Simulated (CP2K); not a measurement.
**U-revPBE-D3(BJ)/TZV2P-MOLOPT-PBE-GTH (core potential) run of AsH2 (SMILES [AsH2])**

What is the energy change on altering one bond length of AsH2 at U-revPBE-D3(BJ)/TZV2P-MOLOPT-PBE-GTH (core potential)? 

The calculation is run with CP2K 2026.2.

1 further run of the same task is left out (set aside as unsound or not needed).

## 1. The structure to begin with

AsH2 has 3 atoms, charge 0, and is taken as a doublet. As SMILES, `[AsH2]`. The shape is that of a PBE0-D4/def2-TZVP optimisation.

Bond lengths: As1–H2 1.526 Å, As1–H3 1.526 Å. Angles: H2–As1–H3 90.7°.

## 2. The energy at U-revPBE-D3(BJ)/TZV2P-MOLOPT-PBE-GTH (core potential)

File molecule.xyz:

```xyz
3

As    -0.573310     0.327430    -0.274790
H      0.680410     0.795730     0.459110
H     -0.107090    -1.123160    -0.184320
```

File gas.inp:

```
&GLOBAL
  PROJECT gas
  RUN_TYPE ENERGY
  PRINT_LEVEL MEDIUM
&END GLOBAL
&FORCE_EVAL
  METHOD Quickstep
  &DFT
    BASIS_SET_FILE_NAME BASIS_MOLOPT_UZH
    POTENTIAL_FILE_NAME POTENTIAL_UZH
    CHARGE 0
    MULTIPLICITY 2
    SPIN_POLARIZED T
    &QS
      METHOD GPW
      EPS_DEFAULT 1.0E-10
    &END QS
    ! real-space grids
    &MGRID
      CUTOFF 400
      REL_CUTOFF 50
      NGRIDS 4
    &END MGRID
    &POISSON
      PERIODIC NONE
      POISSON_SOLVER MULTIPOLE
    &END POISSON
    ! SCF settings
    &SCF
      SCF_GUESS ATOMIC
      EPS_SCF 1.0E-05
      MAX_SCF 40
      &OT ON
        MINIMIZER DIIS
        PRECONDITIONER FULL_ALL
      &END OT
      &OUTER_SCF
        EPS_SCF 1.0E-05
        MAX_SCF 2
      &END OUTER_SCF
    &END SCF
    ! functional
    &XC
      &XC_FUNCTIONAL
        &PBE
          PARAMETRIZATION REVPBE
        &END PBE
      &END XC_FUNCTIONAL
      &VDW_POTENTIAL
        POTENTIAL_TYPE PAIR_POTENTIAL
        &PAIR_POTENTIAL
          TYPE DFTD3(BJ)
          PARAMETER_FILE_NAME dftd3.dat
          REFERENCE_FUNCTIONAL revPBE
          R_CUTOFF 15
        &END PAIR_POTENTIAL
      &END VDW_POTENTIAL
    &END XC
    &PRINT
      &MOMENTS
        PERIODIC F
        REFERENCE COM
        MAX_MOMENT 1
      &END MOMENTS
      &MO_CUBES
        NLUMO 2
        NHOMO -1
        WRITE_CUBE F
      &END MO_CUBES
      &HIRSHFELD OFF
      &END HIRSHFELD
    &END PRINT
  &END DFT
  &SUBSYS
    &CELL
      ABC [angstrom] 8.3 8.9 7.7
      PERIODIC NONE
    &END CELL
    &TOPOLOGY
      COORD_FILE_NAME molecule.xyz
      COORD_FILE_FORMAT XYZ
      &CENTER_COORDINATES
      &END CENTER_COORDINATES
    &END TOPOLOGY
    &KIND As
      BASIS_SET TZV2P-MOLOPT-PBE-GTH-q5
      POTENTIAL GTH-PBE-q5
    &END KIND
    &KIND H
      BASIS_SET TZV2P-MOLOPT-PBE-GTH-q1
      POTENTIAL GTH-PBE-q1
    &END KIND
  &END SUBSYS
&END FORCE_EVAL
```

Run with:

```bash
$ OMP_NUM_THREADS=1 cp2k.psmp gas.inp > gas.out
```

The log of the run, cut to the lines that bear on the results:

```text
CP2K| version string:                                       CP2K version 2026.2
[...]
 GLOBAL| Method name                                                        CP2K
[...]
 GLOBAL| Run type                                                         ENERGY
[...]
 DFT| Spin unrestricted (spin-polarized) Kohn-Sham calculation               UKS
 DFT| Multiplicity                                                             2
[...]
 DFT| Charge                                                                   0
[...]
 FUNCTIONAL| PBE:
[...]
 QS| Method:                                                                 GPW
[...]
 QS| Density cutoff [a.u.]:                                                200.0
[...]
 QS| Relative density cutoff [a.u.]:                                        25.0
[...]
                             - Atoms:                                          3
[...]
                             - Spherical basis functions:                     57
[...]
 Number of electrons:                                                          4
[...]
     1 OT DIIS     0.15E+00    3.3     0.09159877        -6.8773093131 -6.88E+00
[...]
    17 OT DIIS     0.15E+00    2.6     0.00000926        -7.4475437007 -3.44E-08
  *** SCF run converged in    17 steps ***
[...]
  Overlap energy of the core charge distribution:               0.00000081084734
  Self energy of the core charge distribution:                -16.35976739467557
  Core Hamiltonian energy:                                      3.99062897702592
  Hartree energy:                                               7.16709131041738
  Exchange-correlation energy:                                 -2.24309387132641
  Dispersion energy:                                           -0.00240353303059
  Total energy:                                                -7.44754370074193
[...]
                     Mulliken Population Analysis
 #  Atom  Element  Kind  Atomic population (alpha,beta) Net charge  Spin moment
       1     As       1         3.026375     2.003240    -0.029615     1.023136
       2     H        2         0.486516     0.498091     0.015393    -0.011575
       3     H        2         0.487109     0.498669     0.014222    -0.011560
 # Total charge and spin        4.000000     3.000000     0.000000     1.000000
[...]
  Dipole moment [Debye]
    X=  0.1815433E+00 Y= -0.9356139E-01 Z=  0.8876120E-01  Total=      0.2226887
[...]
 HOMO - LUMO gap [eV] :    3.350362
 ENERGY| Total FORCE_EVAL ( QS ) energy [hartree]             -7.447543700741928
[...]
```

It took 58 s on 1 thread of AMD EPYC (Zen 3), shared host; peak memory 0.67 GiB.

## 3. The distorted shape, same level

File run.inp:

```
&GLOBAL
 PROJECT run
 RUN_TYPE ENERGY
 PRINT_LEVEL MEDIUM
&END GLOBAL
&FORCE_EVAL
 METHOD QS
 &DFT
  BASIS_SET_FILE_NAME BASIS_MOLOPT_UZH
  POTENTIAL_FILE_NAME POTENTIAL_UZH
  MULTIPLICITY 2
  LSD T
  &QS
   METHOD GPW
   EPS_DEFAULT 1.0E-10
  &END QS
  &MGRID
   CUTOFF 400
   REL_CUTOFF 50
   NGRIDS 4
  &END MGRID
  &POISSON
   PERIODIC NONE
   POISSON_SOLVER MULTIPOLE
  &END POISSON
  # self-consistent field
  &SCF
   SCF_GUESS ATOMIC
   EPS_SCF 1.0E-05
   MAX_SCF 40
   &OT
    MINIMIZER DIIS
    PRECONDITIONER FULL_ALL
   &END OT
   &OUTER_SCF
    EPS_SCF 1.0E-05
    MAX_SCF 2
   &END OUTER_SCF
  &END SCF
  &XC
   &XC_FUNCTIONAL
    &PBE
     PARAMETRIZATION REVPBE
    &END PBE
   &END XC_FUNCTIONAL
   &VDW_POTENTIAL
    POTENTIAL_TYPE PAIR_POTENTIAL
    &PAIR_POTENTIAL
     TYPE DFTD3(BJ)
     PARAMETER_FILE_NAME dftd3.dat
     REFERENCE_FUNCTIONAL revPBE
     R_CUTOFF 15
    &END PAIR_POTENTIAL
   &END VDW_POTENTIAL
  &END XC
  # extra output
  &PRINT
   &MOMENTS
    PERIODIC F
    REFERENCE COM
    MAX_MOMENT 1
   &END MOMENTS
   &MO_CUBES
    NLUMO 2
    NHOMO -1
    WRITE_CUBE F
   &END MO_CUBES
   &HIRSHFELD OFF
   &END HIRSHFELD
  &END PRINT
 &END DFT
 &SUBSYS
  # vacuum box
  &CELL
   ABC 9.3 9.3 8.3
   PERIODIC NONE
  &END CELL
  &COORD
   As    -1.576269    -0.047204    -0.861900
   H      0.680410     0.795730     0.459110
   H     -1.110049    -1.497794    -0.771430
  &END COORD
  &TOPOLOGY
   &CENTER_COORDINATES
   &END CENTER_COORDINATES
  &END TOPOLOGY
  &KIND As
   BASIS_SET TZV2P-MOLOPT-PBE-GTH-q5
   POTENTIAL GTH-PBE-q5
  &END KIND
  &KIND H
   BASIS_SET TZV2P-MOLOPT-PBE-GTH-q1
   POTENTIAL GTH-PBE-q1
  &END KIND
 &END SUBSYS
&END FORCE_EVAL
```

Run with:

```bash
$ OMP_NUM_THREADS=1 cp2k.psmp run.inp > run.out
```

The log of the run, cut to the lines that bear on the results:

```text
CP2K| version string:                                       CP2K version 2026.2
[...]
 GLOBAL| Method name                                                        CP2K
[...]
 GLOBAL| Run type                                                         ENERGY
[...]
 DFT| Spin unrestricted (spin-polarized) Kohn-Sham calculation               UKS
 DFT| Multiplicity                                                             2
[...]
 DFT| Charge                                                                   0
[...]
 FUNCTIONAL| PBE:
[...]
 QS| Method:                                                                 GPW
[...]
 QS| Density cutoff [a.u.]:                                                200.0
[...]
 QS| Relative density cutoff [a.u.]:                                        25.0
[...]
                             - Atoms:                                          3
[...]
                             - Spherical basis functions:                     57
[...]
 Number of electrons:                                                          4
[...]
     1 OT DIIS     0.15E+00    3.6     0.06513505        -6.9435956324 -6.94E+00
[...]
    27 OT DIIS     0.15E+00    3.9     0.00000699        -7.3505212358 -2.17E-08
  *** SCF run converged in    27 steps ***
[...]
  Overlap energy of the core charge distribution:               0.00000040538711
  Self energy of the core charge distribution:                -16.35976739467557
  Core Hamiltonian energy:                                      3.86144435018317
  Hartree energy:                                               7.30851598963652
  Exchange-correlation energy:                                 -2.15804689313228
  Dispersion energy:                                           -0.00266769318843
  Total energy:                                                -7.35052123578948
[...]
                     Mulliken Population Analysis
 #  Atom  Element  Kind  Atomic population (alpha,beta) Net charge  Spin moment
       1     As       1         3.356525     1.614710     0.028765     1.741815
       2     H        2         0.160560     0.890966    -0.051526    -0.730406
       3     H        2         0.482915     0.494324     0.022761    -0.011409
 # Total charge and spin        4.000000     3.000000    -0.000000     1.000000
[...]
 HOMO - LUMO gap [eV] :    3.180615
 ENERGY| Total FORCE_EVAL ( QS ) energy [hartree]             -7.350521235789476
[...]
```

Run time: 1.9 min. Hardware: 1 thread of AMD EPYC (Zen 3), shared host; peak memory 0.85 GiB.

## 4. Outcome

At U-revPBE-D3(BJ)/TZV2P-MOLOPT-PBE-GTH (core potential):

| quantity | value |
| --- | --- |
| first shape: total energy | -7.44754 Eh |
| first shape: dipole moment | 0.22 D |
| first shape: HOMO energy (highest over α and β) | -5.64 eV |
| first shape: LUMO energy (lowest over α and β) | -3.77 eV |
| first shape: dispersion energy | -6.31 kJ/mol |
| first shape: ⟨S²⟩ | 0.755 |
| distorted shape: total energy | -7.35052 Eh |
| distorted shape: dipole moment | 0.77 D |
| distorted shape: HOMO energy (highest over α and β) | -5.94 eV |
| distorted shape: LUMO energy (lowest over α and β) | -3.83 eV |
| distorted shape: dispersion energy | -7.00 kJ/mol |
| distorted shape: ⟨S²⟩ | 1.281 |
| energy change with the As1–H2 bond stretched from 1.526 to 2.747 Å | 2.640 eV |

What this shows: With the As1–H2 bond stretched from 1.526 to 2.747 Å the energy rises by 2.64 eV (255 kJ/mol). The first shape isn't relaxed at this level, so the change isn't measured from a minimum. ⟨S²⟩ (distorted shape) is 1.28 where a pure doublet has 0.75: the reference is spin-contaminated.
